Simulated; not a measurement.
# Ta3W: from a guess to a relaxed structure, part 2 of 2

Where does this trial cell of Ta3W go when cell and atoms are let free?

DFT PBE, scalar-relativistic, plane waves, PAW. Earlier steps stand in the parts before.

## 4. Full relaxation

The end of the coarse run is made exact in the group found at a tolerance of 0.06 Å and reduced to its primitive cell.

File input.yaml:

```yaml
crystal:
  lattice:
    - [2.7733623115, 0.0, 0.0]
    - [0.0, 4.7322461005, 0.0]
    - [0.0, 0.0, 5.5038007796]
  atoms:
    - { symbol: Ta, position: [0.5, 0.5, 0.2495985488] }
    - { symbol: Ta, position: [0.0, 0.0, 0.5] }
    - { symbol: Ta, position: [0.5, 0.5, 0.7504014512] }
    - { symbol: W, position: [0.0, 0.0, 0.0] }
basis:
  ecutwfc: 420
kpoints:
  mp_grid: { grid: [16, 10, 8] }
hamiltonian:
  xc: pbe
scf:
  occupations: { method: gaussian, width: 0.1 }
output:
  forces: true
  stress: true
  eigenvalues: true
relax:
  adjacent_minimum: "off"
  f_tol: 0.01
  max_steps: 80
  cell: { stress_tol: 0.05 }
```

The run is started by

```console
$ dft run input.yaml --threads 1 --pin off --max-ram 2560MiB --backend cpu --events-out ev --progress --plain --runs-dir out
```

The program printed:

```text
Warning: RAYON_NUM_THREADS=1 ignored (pool sized by the plan → 1); use --threads N
Engine: dft, x86_64-unknown-linux-gnu
Pseudopotentials: kind: paw
Pseudopotential: Ta, paw, valence charge 13, recommended cutoff 420 eV (normal), Ta.paw
Pseudopotential: W, paw, valence charge 14, recommended cutoff 420 eV (normal), W.paw
Functional definition: PBE
  parameter kappa = 0.804
  parameter beta = 0.06672455060314922
  exchange = pbe_x(kappa = kappa, mu = beta*pi^2/3)
  correlation = pbe_c(beta = beta)
Crystal: 4 atoms, lattice volume = 72.233 Å³
Basis set: ecut = 420 eV, 1393 PW (Γ), exchange–correlation on 40×64×80 points (8 copies of the dense FFT grid, shifted against one another)
Bands: 32, of which v1, the nominal top of the filled ones, is band 27 counted from 1 (26 counted from 0)
Symmetry: 8 space group operations
Space group: Pmmm (ITA 47), of the structure as read, at distance tolerance 4.2e-5 Å
k-points: 270 of 1280
Non-local potential: Ta, projectors of the file, l = 0: 3, l = 1: 2, l = 2: 2, l = 3: 1
Non-local potential: W, projectors of the file, l = 0: 3, l = 1: 2, l = 2: 2, l = 3: 1
PAW form: soft (Blöchl's): semilocal exchange-correlation on the pseudo side does not see the compensation charge
PAW one-centre angular grid: Ta, 590 points (default); XC on 64 Gauss nodes
PAW one-centre angular grid: W, 590 points (default); XC on 64 Gauss nodes
Initial density: superposition of atomic densities (neutral atoms: chi_scale 0, normalization atom), corrected by the library's trained network
Initial wavefunctions: pseudopotential atomic-orbital guess
Functional: x = pbe(κ = 0.804, μ = 0.2195149727645171), c = pbe(β = 0.06672455060314922)
SCF iter   1: F=—  HF=-40180.802266 eV  |F-HF|=—  |Δ(HF+E_count)|=         —  Δρ=9.97e-3  dr2=9.76e-2  ethr=1.77e-3  ⟨swp⟩=4.2  Hψ=34175  notcnv=0
preconditioner: auto → Kerker (q_TF=auto, 2.591 Å⁻¹)  [metal: Δε(μ)=0.007 eV  Ē_g=4.120 eV  σ=0.100 eV  W_gap=0.04  n_scr=16 (ndim 8)  ℏωp=20.0 eV  f_vac=0.000  D(μ)=4.40/eV (n_scr^D=42)]
SCF iter   2: F=—  HF=-40180.791527 eV  |F-HF|=—  |Δ(HF+E_count)|=   1.07e-2  Δρ=5.59e-3  dr2=2.78e-2  ethr=1.84e-4  ⟨swp⟩=1.0  Hψ=10801  notcnv=0  defer=1
SCF iter   3: F=—  HF=-40180.787015 eV  |F-HF|=—  |Δ(HF+E_count)|=   4.51e-3  Δρ=5.99e-4  dr2=2.09e-4  ethr=5.24e-5  ⟨swp⟩=2.0  Hψ=10016  notcnv=0  defer=1
SCF iter   4: F=—  HF=-40180.786990 eV  |F-HF|=—  |Δ(HF+E_count)|=   2.44e-5  Δρ=8.46e-5  dr2=2.81e-6  ethr=3.93e-7  ⟨swp⟩=2.0  Hψ=11295  notcnv=0  defer=1
SCF iter   5: F=—  HF=-40180.787004 eV  |F-HF|=—  |Δ(HF+E_count)|=   1.32e-5  Δρ=1.47e-5  dr2=1.19e-7  ethr=5.30e-9  ⟨swp⟩=2.4  Hψ=13054  notcnv=0  defer=1
SCF iter   6: F=-40180.787004 eV  HF=-40180.787004 eV  |F-HF|=3.05e-9  |Δ(HF+E_count)|=   5.48e-9  Δρ=2.72e-6  dr2=6.19e-9  ethr=1.89e-10  ⟨swp⟩=6.9  Hψ=32732  notcnv=0
SCF 1 converged in 6 iterations: F = -40180.787004 eV  dr2 = 6.19e-9
relax step   1: F+E_penalty+E_count = -40180.78700363 eV  Δ(F+E_penalty+E_count) = +0.000e0 eV  max|allowed force component| = 1.588e-1 eV/Å  Δτ_max = 0.0000 Å  P = -0.722 GPa  Ω = 72.233 Å³  (6 SCF iters, dr2 threshold 1.00e-7 eV, accepted)
Crystal: 4 atoms, lattice volume = 71.530 Å³
Basis set: ecut = 420 eV, 1369 PW (Γ), exchange–correlation on 40×64×80 points (8 copies of the dense FFT grid, shifted against one another)
Initial density: handed on by an earlier stage of this run
Initial wavefunctions: those handed on with the density
iter 1 solved again at ethr=5.27e-5 eV; its pass at ethr=3.10e-3 eV (dr2=2.80e-2 eV) is discarded
SCF iter   1: F=—  HF=-40180.787137 eV  |F-HF|=—  |Δ(HF+E_count)|=         —  Δρ=4.03e-3  dr2=2.83e-2  ethr=5.27e-5  ⟨swp⟩=1.0  Hψ=44258  notcnv=0
preconditioner: auto → Kerker (q_TF=auto, 2.595 Å⁻¹)  [metal: Δε(μ)=0.000 eV  Ē_g=4.196 eV  σ=0.100 eV  W_gap=0.00  n_scr=16 (ndim 8)  ℏωp=20.1 eV  f_vac=0.000  D(μ)=4.28/eV (n_scr^D=42)]
SCF iter   2: F=—  HF=-40180.783700 eV  |F-HF|=—  |Δ(HF+E_count)|=   3.44e-3  Δρ=2.28e-3  dr2=9.27e-3  ethr=5.27e-5  ⟨swp⟩=1.0  Hψ=8647  notcnv=0
SCF iter   3: F=—  HF=-40180.781703 eV  |F-HF|=—  |Δ(HF+E_count)|=   2.00e-3  Δρ=2.99e-4  dr2=1.61e-4  ethr=1.75e-5  ⟨swp⟩=2.0  Hψ=11121  notcnv=0
SCF iter   4: F=—  HF=-40180.781645 eV  |F-HF|=—  |Δ(HF+E_count)|=   5.76e-5  Δρ=7.17e-5  dr2=3.59e-6  ethr=3.03e-7  ⟨swp⟩=2.0  Hψ=11622  notcnv=0
iter 5 did not close the SCF: its close was put off for the readings that it lacked (scf_convergence_deferred on its scf_iter line)
SCF iter   5: F=-40180.781645 eV  HF=-40180.781645 eV  |F-HF|=6.94e-8  |Δ(HF+E_count)|=   2.67e-7  Δρ=1.28e-5  dr2=1.45e-7  ethr=6.77e-9  ⟨swp⟩=2.1  Hψ=11359  notcnv=0
SCF iter   6: F=-40180.781645 eV  HF=-40180.781645 eV  |F-HF|=8.29e-10  |Δ(HF+E_count)|=   3.53e-8  Δρ=1.84e-6  dr2=1.96e-9  ethr=2.73e-10  ⟨swp⟩=3.1  Hψ=31279  notcnv=0
SCF 2 converged in 6 iterations: F = -40180.781645 eV  dr2 = 1.96e-9
relax step   2: F+E_penalty+E_count = -40180.78164510 eV  Δ(F+E_penalty+E_count) = +5.359e-3 eV  max|allowed force component| = 4.201e-1 eV/Å  Δτ_max = 0.0217 Å  P = +1.396 GPa  Ω = 71.530 Å³  energy of the carried Pulay correction = +2.648e-4 eV  (6 SCF iters, dr2 threshold 4.00e-7 eV, rejected (line search))
Crystal: 4 atoms, lattice volume = 72.100 Å³
Basis set: ecut = 420 eV, 1377 PW (Γ), exchange–correlation on 40×64×80 points (8 copies of the dense FFT grid, shifted against one another)
iter 1 solved again at ethr=2.33e-5 eV; its pass at ethr=3.10e-3 eV (dr2=1.24e-2 eV) is discarded
SCF iter   1: F=—  HF=-40180.793725 eV  |F-HF|=—  |Δ(HF+E_count)|=         —  Δρ=2.45e-3  dr2=1.24e-2  ethr=2.33e-5  ⟨swp⟩=1.9  Hψ=44130  notcnv=0
preconditioner: auto → Kerker (q_TF=auto, 2.592 Å⁻¹)  [metal: Δε(μ)=0.004 eV  Ē_g=4.150 eV  σ=0.100 eV  W_gap=0.02  n_scr=16 (ndim 8)  ℏωp=20.0 eV  f_vac=0.000  D(μ)=4.54/eV (n_scr^D=42)]
SCF iter   2: F=—  HF=-40180.792301 eV  |F-HF|=—  |Δ(HF+E_count)|=   1.42e-3  Δρ=1.39e-3  dr2=4.17e-3  ethr=2.33e-5  ⟨swp⟩=1.0  Hψ=8641  notcnv=0
SCF iter   3: F=—  HF=-40180.791440 eV  |F-HF|=—  |Δ(HF+E_count)|=   8.61e-4  Δρ=1.83e-4  dr2=6.20e-5  ethr=7.87e-6  ⟨swp⟩=2.0  Hψ=11126  notcnv=0
SCF iter   4: F=—  HF=-40180.791419 eV  |F-HF|=—  |Δ(HF+E_count)|=   2.07e-5  Δρ=4.49e-5  dr2=1.39e-6  ethr=1.17e-7  ⟨swp⟩=2.0  Hψ=11607  notcnv=0
SCF iter   5: F=—  HF=-40180.791420 eV  |F-HF|=—  |Δ(HF+E_count)|=   8.56e-7  Δρ=7.97e-6  dr2=5.13e-8  ethr=2.62e-9  ⟨swp⟩=2.2  Hψ=11724  notcnv=0
SCF iter   6: F=—  HF=-40180.791420 eV  |F-HF|=—  |Δ(HF+E_count)|=   1.36e-8  Δρ=1.28e-6  dr2=9.53e-10  ethr=9.68e-11  ⟨swp⟩=2.0  Hψ=13452  notcnv=0
SCF iter   7: F=-40180.791420 eV  HF=-40180.791420 eV  |F-HF|=0.00e0  |Δ(HF+E_count)|=  2.47e-10  Δρ=2.73e-7  dr2=3.78e-11  ethr=1.00e-12  ⟨swp⟩=5.7  Hψ=35983  notcnv=0
SCF 3 converged in 7 iterations: F = -40180.791420 eV  dr2 = 3.78e-11
relax step   3: F+E_penalty+E_count = -40180.79142030 eV  Δ(F+E_penalty+E_count) = -4.417e-3 eV  max|allowed force component| = 1.016e-3 eV/Å  Δτ_max = 0.0061 Å  P = -0.336 GPa  Ω = 72.100 Å³  energy of the carried Pulay correction = +4.984e-5 eV  (7 SCF iters, accepted)
Crystal: 4 atoms, lattice volume = 71.794 Å³
iter 1 solved again at ethr=1.75e-6 eV; its pass at ethr=3.10e-3 eV (dr2=9.25e-4 eV) is discarded
SCF iter   1: F=—  HF=-40180.791433 eV  |F-HF|=—  |Δ(HF+E_count)|=         —  Δρ=6.18e-4  dr2=9.55e-4  ethr=1.75e-6  ⟨swp⟩=2.0  Hψ=42272  notcnv=0
preconditioner: auto → Kerker (q_TF=auto, 2.594 Å⁻¹)  [metal: Δε(μ)=0.004 eV  Ē_g=4.163 eV  σ=0.100 eV  W_gap=0.02  n_scr=16 (ndim 8)  ℏωp=20.1 eV  f_vac=0.000  D(μ)=4.55/eV (n_scr^D=42)]
SCF iter   2: F=—  HF=-40180.791357 eV  |F-HF|=—  |Δ(HF+E_count)|=   7.62e-5  Δρ=2.94e-4  dr2=2.17e-4  ethr=1.75e-6  ⟨swp⟩=1.0  Hψ=8648  notcnv=0
SCF iter   3: F=—  HF=-40180.791333 eV  |F-HF|=—  |Δ(HF+E_count)|=   2.38e-5  Δρ=3.85e-5  dr2=2.17e-6  ethr=4.10e-7  ⟨swp⟩=1.6  Hψ=9029  notcnv=0
iter 4 did not close the SCF: its close was put off for the readings that it lacked (scf_convergence_deferred on its scf_iter line)
SCF iter   4: F=-40180.791332 eV  HF=-40180.791332 eV  |F-HF|=1.68e-8  |Δ(HF+E_count)|=   5.01e-7  Δρ=7.35e-6  dr2=3.95e-8  ethr=4.10e-9  ⟨swp⟩=2.0  Hψ=10852  notcnv=0
iter 5 did not close the SCF: its close was put off for the readings that it lacked (scf_convergence_deferred on its scf_iter line)
SCF iter   5: F=-40180.791332 eV  HF=-40180.791332 eV  |F-HF|=6.33e-10  |Δ(HF+E_count)|=   7.16e-9  Δρ=1.27e-6  dr2=1.32e-9  ethr=7.46e-11  ⟨swp⟩=2.0  Hψ=11509  notcnv=0
SCF iter   6: F=-40180.791332 eV  HF=-40180.791332 eV  |F-HF|=1.46e-11  |Δ(HF+E_count)|=  2.40e-10  Δρ=2.59e-7  dr2=6.35e-11  ethr=2.49e-12  ⟨swp⟩=1.2  Hψ=22205  notcnv=0
SCF 4 converged in 6 iterations: F = -40180.791332 eV  dr2 = 6.35e-11
relax step   4: F+E_penalty+E_count = -40180.79133236 eV  Δ(F+E_penalty+E_count) = +8.794e-5 eV  max|allowed force component| = 5.476e-3 eV/Å  Δτ_max = 0.0004 Å  P = +0.555 GPa  Ω = 71.794 Å³  energy of the carried Pulay correction = +1.650e-4 eV  (6 SCF iters, dr2 threshold 4.00e-7 eV, rejected (line search))
Crystal: 4 atoms, lattice volume = 71.993 Å³
iter 1 solved again at ethr=5.53e-7 eV; its pass at ethr=3.10e-3 eV (dr2=2.93e-4 eV) is discarded
SCF iter   1: F=—  HF=-40180.791642 eV  |F-HF|=—  |Δ(HF+E_count)|=         —  Δρ=3.37e-4  dr2=3.03e-4  ethr=5.53e-7  ⟨swp⟩=2.0  Hψ=42302  notcnv=0
preconditioner: auto → Kerker (q_TF=auto, 2.593 Å⁻¹)  [metal: Δε(μ)=0.009 eV  Ē_g=4.155 eV  σ=0.100 eV  W_gap=0.05  n_scr=16 (ndim 8)  ℏωp=20.1 eV  f_vac=0.000  D(μ)=4.56/eV (n_scr^D=42)]
SCF iter   2: F=—  HF=-40180.791619 eV  |F-HF|=—  |Δ(HF+E_count)|=   2.26e-5  Δρ=1.64e-4  dr2=7.10e-5  ethr=5.53e-7  ⟨swp⟩=1.0  Hψ=8649  notcnv=0
SCF iter   3: F=—  HF=-40180.791610 eV  |F-HF|=—  |Δ(HF+E_count)|=   9.55e-6  Δρ=2.29e-5  dr2=8.23e-7  ethr=1.34e-7  ⟨swp⟩=1.6  Hψ=9084  notcnv=0
SCF iter   4: F=—  HF=-40180.791610 eV  |F-HF|=—  |Δ(HF+E_count)|=   4.77e-7  Δρ=4.25e-6  dr2=1.59e-8  ethr=1.55e-9  ⟨swp⟩=2.0  Hψ=10803  notcnv=0
SCF iter   5: F=—  HF=-40180.791610 eV  |F-HF|=—  |Δ(HF+E_count)|=   3.34e-9  Δρ=7.83e-7  dr2=4.92e-10  ethr=3.00e-11  ⟨swp⟩=2.0  Hψ=11507  notcnv=0
SCF iter   6: F=-40180.791610 eV  HF=-40180.791610 eV  |F-HF|=2.18e-11  |Δ(HF+E_count)|=  9.46e-11  Δρ=1.50e-7  dr2=2.10e-11  ethr=1.00e-12  ⟨swp⟩=5.1  Hψ=31943  notcnv=0
SCF 5 converged in 6 iterations: F = -40180.791610 eV  dr2 = 2.10e-11
relax step   5: F+E_penalty+E_count = -40180.79161022 eV  Δ(F+E_penalty+E_count) = -1.899e-4 eV  max|allowed force component| = 1.746e-3 eV/Å  Δτ_max = 0.0002 Å  P = -0.028 GPa  Ω = 71.993 Å³  energy of the carried Pulay correction = +8.997e-5 eV  (6 SCF iters, accepted)
Crystal: 4 atoms, lattice volume = 71.985 Å³
iter 1 solved again at ethr=2.42e-9 eV; its pass at ethr=3.10e-3 eV (dr2=1.28e-6 eV) is discarded
SCF iter   1: F=—  HF=-40180.791617 eV  |F-HF|=—  |Δ(HF+E_count)|=         —  Δρ=4.18e-5  dr2=1.84e-6  ethr=2.42e-9  ⟨swp⟩=2.4  Hψ=42484  notcnv=0
preconditioner: auto → Kerker (q_TF=auto, 2.593 Å⁻¹)  [metal: Δε(μ)=0.007 eV  Ē_g=4.156 eV  σ=0.100 eV  W_gap=0.04  n_scr=16 (ndim 8)  ℏωp=20.1 eV  f_vac=0.000  D(μ)=4.55/eV (n_scr^D=42)]
SCF iter   2: F=—  HF=-40180.791616 eV  |F-HF|=—  |Δ(HF+E_count)|=   8.74e-7  Δρ=2.28e-5  dr2=5.60e-7  ethr=2.42e-9  ⟨swp⟩=1.2  Hψ=8763  notcnv=0
SCF iter   3: F=—  HF=-40180.791616 eV  |F-HF|=—  |Δ(HF+E_count)|=   1.45e-7  Δρ=2.54e-6  dr2=9.50e-9  ethr=1.06e-9  ⟨swp⟩=2.1  Hψ=10641  notcnv=0
iter 4 did not close the SCF: its close was put off for the readings that it lacked (scf_convergence_deferred on its scf_iter line)
SCF iter   4: F=-40180.791616 eV  HF=-40180.791616 eV  |F-HF|=1.31e-10  |Δ(HF+E_count)|=   2.66e-9  Δρ=6.02e-7  dr2=2.45e-10  ethr=1.79e-11  ⟨swp⟩=2.0  Hψ=11376  notcnv=0
iter 5 did not close the SCF: its close was put off for the readings that it lacked (scf_convergence_deferred on its scf_iter line)
SCF iter   5: F=-40180.791616 eV  HF=-40180.791616 eV  |F-HF|=7.28e-12  |Δ(HF+E_count)|=  4.37e-11  Δρ=1.20e-7  dr2=9.63e-12  ethr=1.00e-12  ⟨swp⟩=2.2  Hψ=10922  notcnv=0
SCF iter   6: F=-40180.791616 eV  HF=-40180.791616 eV  |F-HF|=2.18e-11  |Δ(HF+E_count)|=  2.18e-11  Δρ=2.87e-8  dr2=6.08e-13  ethr=1.00e-12  ⟨swp⟩=1.3  Hψ=18566  notcnv=0
SCF 6 converged in 6 iterations: F = -40180.791616 eV  dr2 = 6.08e-13
relax step   6: F+E_penalty+E_count = -40180.79161561 eV  Δ(F+E_penalty+E_count) = -5.389e-6 eV  max|allowed force component| = 3.954e-5 eV/Å  Δτ_max = 0.0001 Å  P = -0.003 GPa  Ω = 71.985 Å³  energy of the carried Pulay correction = +9.316e-5 eV  (6 SCF iters, dr2 threshold 7.81e-9 eV, accepted)
Initial wavefunctions: pseudopotential atomic-orbital guess (no wavefunctions were taken with the density)
iter 1 solved again at ethr=3.33e-9 eV; its pass at ethr=3.10e-3 eV (dr2=1.76e-6 eV) is discarded
SCF iter   1: F=—  HF=-40180.791532 eV  |F-HF|=—  |Δ(HF+E_count)|=         —  Δρ=1.02e-4  dr2=1.72e-7  ethr=3.33e-9  ⟨swp⟩=4.1  Hψ=62190  notcnv=0
SCF iter   2: F=—  HF=-40180.791543 eV  |F-HF|=—  |Δ(HF+E_count)|=   1.11e-5  Δρ=5.19e-5  dr2=4.45e-8  ethr=3.24e-10  ⟨swp⟩=1.0  Hψ=8645  notcnv=0
iter 3 did not close the SCF: its close was put off for the readings that it lacked (scf_convergence_deferred on its scf_iter line)
SCF iter   3: F=-40180.791546 eV  HF=-40180.791546 eV  |F-HF|=2.91e-11  |Δ(HF+E_count)|=   3.55e-6  Δρ=4.40e-7  dr2=3.43e-11  ethr=8.40e-11  ⟨swp⟩=1.0  Hψ=8640  notcnv=0
iter 4 did not close the SCF: its close was put off for the readings that it lacked (scf_convergence_deferred on its scf_iter line)
SCF iter   4: F=-40180.791546 eV  HF=-40180.791546 eV  |F-HF|=2.18e-11  |Δ(HF+E_count)|=  2.91e-11  Δρ=1.42e-7  dr2=4.10e-12  ethr=1.00e-12  ⟨swp⟩=1.6  Hψ=9382  notcnv=0
iter 5 did not close the SCF: its close was put off for the readings that it lacked (scf_convergence_deferred on its scf_iter line)
SCF iter   5: F=-40180.791546 eV  HF=-40180.791546 eV  |F-HF|=1.46e-11  |Δ(HF+E_count)|=  1.46e-11  Δρ=1.84e-8  dr2=1.38e-13  ethr=1.00e-12  ⟨swp⟩=1.0  Hψ=8640  notcnv=0
iter 6 did not close the SCF: its close was put off for the readings that it lacked (scf_convergence_deferred on its scf_iter line)
SCF iter   6: F=-40180.791546 eV  HF=-40180.791546 eV  |F-HF|=7.28e-12  |Δ(HF+E_count)|=  7.28e-12  Δρ=4.81e-9  dr2=1.03e-14  ethr=1.00e-12  ⟨swp⟩=1.0  Hψ=8640  notcnv=0
SCF iter   7: F=-40180.791546 eV  HF=-40180.791546 eV  |F-HF|=7.28e-12  |Δ(HF+E_count)|=  1.46e-11  Δρ=9.50e-10  dr2=6.95e-16  ethr=1.00e-12  ⟨swp⟩=1.9  Hψ=20289  notcnv=0
SCF 7 converged in 7 iterations: F = -40180.791546 eV  dr2 = 6.95e-16
relax step   7: F+E_penalty+E_count = -40180.79154630 eV  Δ(F+E_penalty+E_count) = +6.930e-5 eV  max|allowed force component| = 3.225e-5 eV/Å  Δτ_max = 0.0000 Å  P = -0.004 GPa  Ω = 71.985 Å³  stress off target by 9.09e-3 GPa  SCF on the basis re-selected at this cell (its energy is not comparable with the rows above)  (7 SCF iters)
basis re-selected at this cell: Δ(F+E_penalty+E_count) = +6.930e-5 eV, ΔP = -0.001 GPa vs the last step (what re-selecting the basis moved, of the pressure what is left beyond the Pulay correction that the steps carried, after the strain that the cell walked since its last selection, with what the two solves' SCF thresholds leave and, on support functions, any second-order correction that the steps lacked; it is no measure of the basis error at this ecutwfc). This SCF's stress stands 9.09e-3 GPa from its target on what of the cell is left free (relax.cell.stress_tol is 5.00e-2 GPa) and its largest allowed force component is 3.22e-5 eV/Å (relax.f_tol is 1.00e-2 eV/Å): within both
SCF converged after 7 iterations
Free energy (F): -40180.791546 eV
Harris-Foulkes:  -40180.791546 eV  (|F-HF|=7.28e-12)
Internal energy: -40180.768803 eV  (E = F + TS)
E sigma→0 (E₀):  -40180.780175 eV
Entropy (-TS):   -0.022743 eV (-5.686 meV/atom)
Fermi energy:    18.945140 eV
--- Per-component energies (eV) ---
  E_band       = -431.458731
  E_kinetic    = 1545.520898
  E_local      = -2356.200308  (includes V_loc(G=0)·N_el)
  E_nonlocal   = 45.676844
  E_hartree    = 823.460850
  E_xc         = -921.143137
  E_vxc        = -849.386818  (∫ρ·V_xc dr)
  E_paw        = -33752.485063  (= ΣΔE_a)
  E_vpaw       = -463.991457  (= ΣTr[D̂ρ^β])
  E_aug_tail   = 0.000410  (compensation charges beyond the density's cutoff)
  E_ewald      = -5565.599296
  E_smearing   = -0.022743  (= −TS)
  E_closure    = 0.000000  (closes the sum)
  Σ components = -40180.791546   (vs F -40180.791546, Δ=0.00e0)
--- Forces (eV/Å), atoms counted from 1 ---
  atom   1  Ta     0.00000000     0.00000000    -0.00003225
  atom   2  Ta     0.00000000    -0.00000000     0.00000000
  atom   3  Ta    -0.00000000    -0.00000000     0.00003225
  atom   4  W     -0.00000000    -0.00000000     0.00000000
  max |Σ_I F_I| component: 1.26e-29 eV/Å
--- Stress (GPa, compression-positive) ---
       -0.009088      -0.000000       0.000000
       -0.000000       0.004418       0.000000
        0.000000       0.000000      -0.006469
  P = ⅓ Tr σ = -0.0037 GPa (-0.037 kbar)
--- Band table (eV; the first three rows and the last of 270) ---
  k-point 0: bands = ["-54.5791", "-48.3762", "-48.3204", "-48.2642", "-18.8851", "-18.8380", "-18.4062", "-15.4779", "-15.2185", "-14.8866", "-14.8020", "-14.5907", "-14.4020", "-14.3084", "-14.2641", "-14.2332", "10.7367", "14.1219", "15.4815", "15.7719", "15.9149", "16.6102", "16.8689", "17.6457", "17.8814", "18.1551", "19.8556", "19.9717", "20.3355", "20.5213", "20.7244", "21.4680"]
  k-point 1: bands = ["-54.5791", "-48.3743", "-48.3197", "-48.2669", "-18.8781", "-18.8378", "-18.4061", "-15.4373", "-15.2163", "-14.8983", "-14.8099", "-14.5854", "-14.3992", "-14.3559", "-14.2673", "-14.2329", "10.8611", "14.2408", "15.0139", "15.6698", "16.2813", "16.6948", "16.9698", "17.7420", "17.8068", "18.3335", "19.6537", "20.0298", "20.3229", "20.3761", "20.8077", "21.5703"]
  k-point 2: bands = ["-54.5790", "-48.3695", "-48.3173", "-48.2743", "-18.8609", "-18.8374", "-18.4060", "-15.3210", "-15.2110", "-14.9265", "-14.8279", "-14.5737", "-14.4891", "-14.3921", "-14.2753", "-14.2326", "11.2204", "14.1569", "14.5707", "15.9395", "16.2728", "16.9431", "17.2651", "17.7931", "18.0144", "18.5666", "19.1578", "19.8001", "20.2268", "20.4914", "21.0436", "21.8716"]
  k-point 269: bands = ["-54.5241", "-48.2689", "-48.2295", "-48.2233", "-19.2338", "-18.7435", "-18.7370", "-15.4922", "-15.4498", "-15.3786", "-14.8284", "-14.8213", "-14.7596", "-14.7341", "-14.7011", "-14.6712", "15.5361", "15.6634", "15.8748", "15.9011", "16.5073", "16.9277", "16.9305", "17.0635", "18.7045", "19.2834", "19.3856", "19.4278", "19.5053", "20.4181", "20.4844", "20.5891"]
--- Relaxed structure (6 steps of the walk, 4 accepted, 1 SCFs on fresh bases) ---
  F+E_penalty+E_count = -40180.79154630 eV   max|allowed force component| = 3.225e-5 eV/Å   (the final SCF, on the basis selected at the relaxed cell)
  cell:  # Å, volume = 71.9849 Å³
    - [2.754629526768847, 2.0039562788878222e-35, -1.282554321637705e-34]
    - [3.41939249950011e-35, 4.7574496120195775, -5.471027999200177e-35]
    - [-2.5451905053094795e-34, -6.363035127025586e-35, 5.492927941135137]
  atoms:
    - { symbol: Ta, position: [0.5, 0.5000000000000001, 0.24846632911180805] }
    - { symbol: Ta, position: [-2.1701376740413055e-35, -3.81543834474767e-36, 0.5] }
    - { symbol: Ta, position: [0.5, 0.5000000000000001, 0.7515336708881918] }
    - { symbol: W, position: [-7.378427453926514e-35, -3.8154383447476696e-36, -1.3122272372614885e-35] }
```

Run time: 69 s. Hardware: 1 thread of AMD EPYC 9R45 (Zen 5), shared host; peak memory 0.77 GiB.

The steps of the relaxation:

```
step  E - E(step 1) (eV/cell)  largest force component (eV/Å)  pressure (GPa)  volume (Å³)
   1                   0.0000                          0.1588           -0.72        72.23
   2                   0.0054                          0.4201            1.40        71.53
   3                  -0.0044                          0.0010           -0.34        72.10
   4                  -0.0043                          0.0055            0.56        71.79
   5                  -0.0046                          0.0017           -0.03        71.99
   6                  -0.0046                          0.0000            0.00        71.98
   7                  -0.0045                          0.0000            0.00        71.98
```

Step 1 is the start. Step 7 repeats the geometry before it on a plane-wave basis chosen anew for that cell, so its energy need not be comparable with the rows above. Steps 2, 4 were tried and not accepted.

|  | before | after | change |
| --- | --- | --- | --- |
| a (Å) | 2.773 | 2.755 | -0.7 % |
| b (Å) | 4.732 | 4.757 | +0.5 % |
| c (Å) | 5.504 | 5.493 | -0.2 % |
| volume (Å³/atom) | 18.06 | 18.00 | -0.3 % |
| shortest distance (Å) | 2.747 | 2.730 | -0.7 % |
| space group (0.01 Å) | Pmmm | Pmmm | same |

The run keeps the 8 symmetry operations of the start, so it could not have lowered the symmetry.

## 5. Outcome

What follows sums up all 2 parts. Changes of volume or cell count from the first structure of part 1.

| quantity | value |
| --- | --- |
| symmetry at the end (tolerance 0.05 Å) | space group Pmmm (No. 47) |
| conventional cell | a = 2.755 Å, b = 4.757 Å, c = 5.493 Å, α = 90.00°, β = 90.00°, γ = 90.00° |
| volume | 18.00 Å³/atom |
| energy over the elements | +0.20 eV/atom |
| gap on the mesh | none (metal) |

What this shows: The space group Pmmm (No. 47) is kept, and the volume per atom grows by 6.5 % from the first guess. With a positive formation energy it can't be a ground state. No finished test with a distortion of lower symmetry is shown, so the end may be a saddle point. The runs treat Ta, W without spin-orbit coupling.
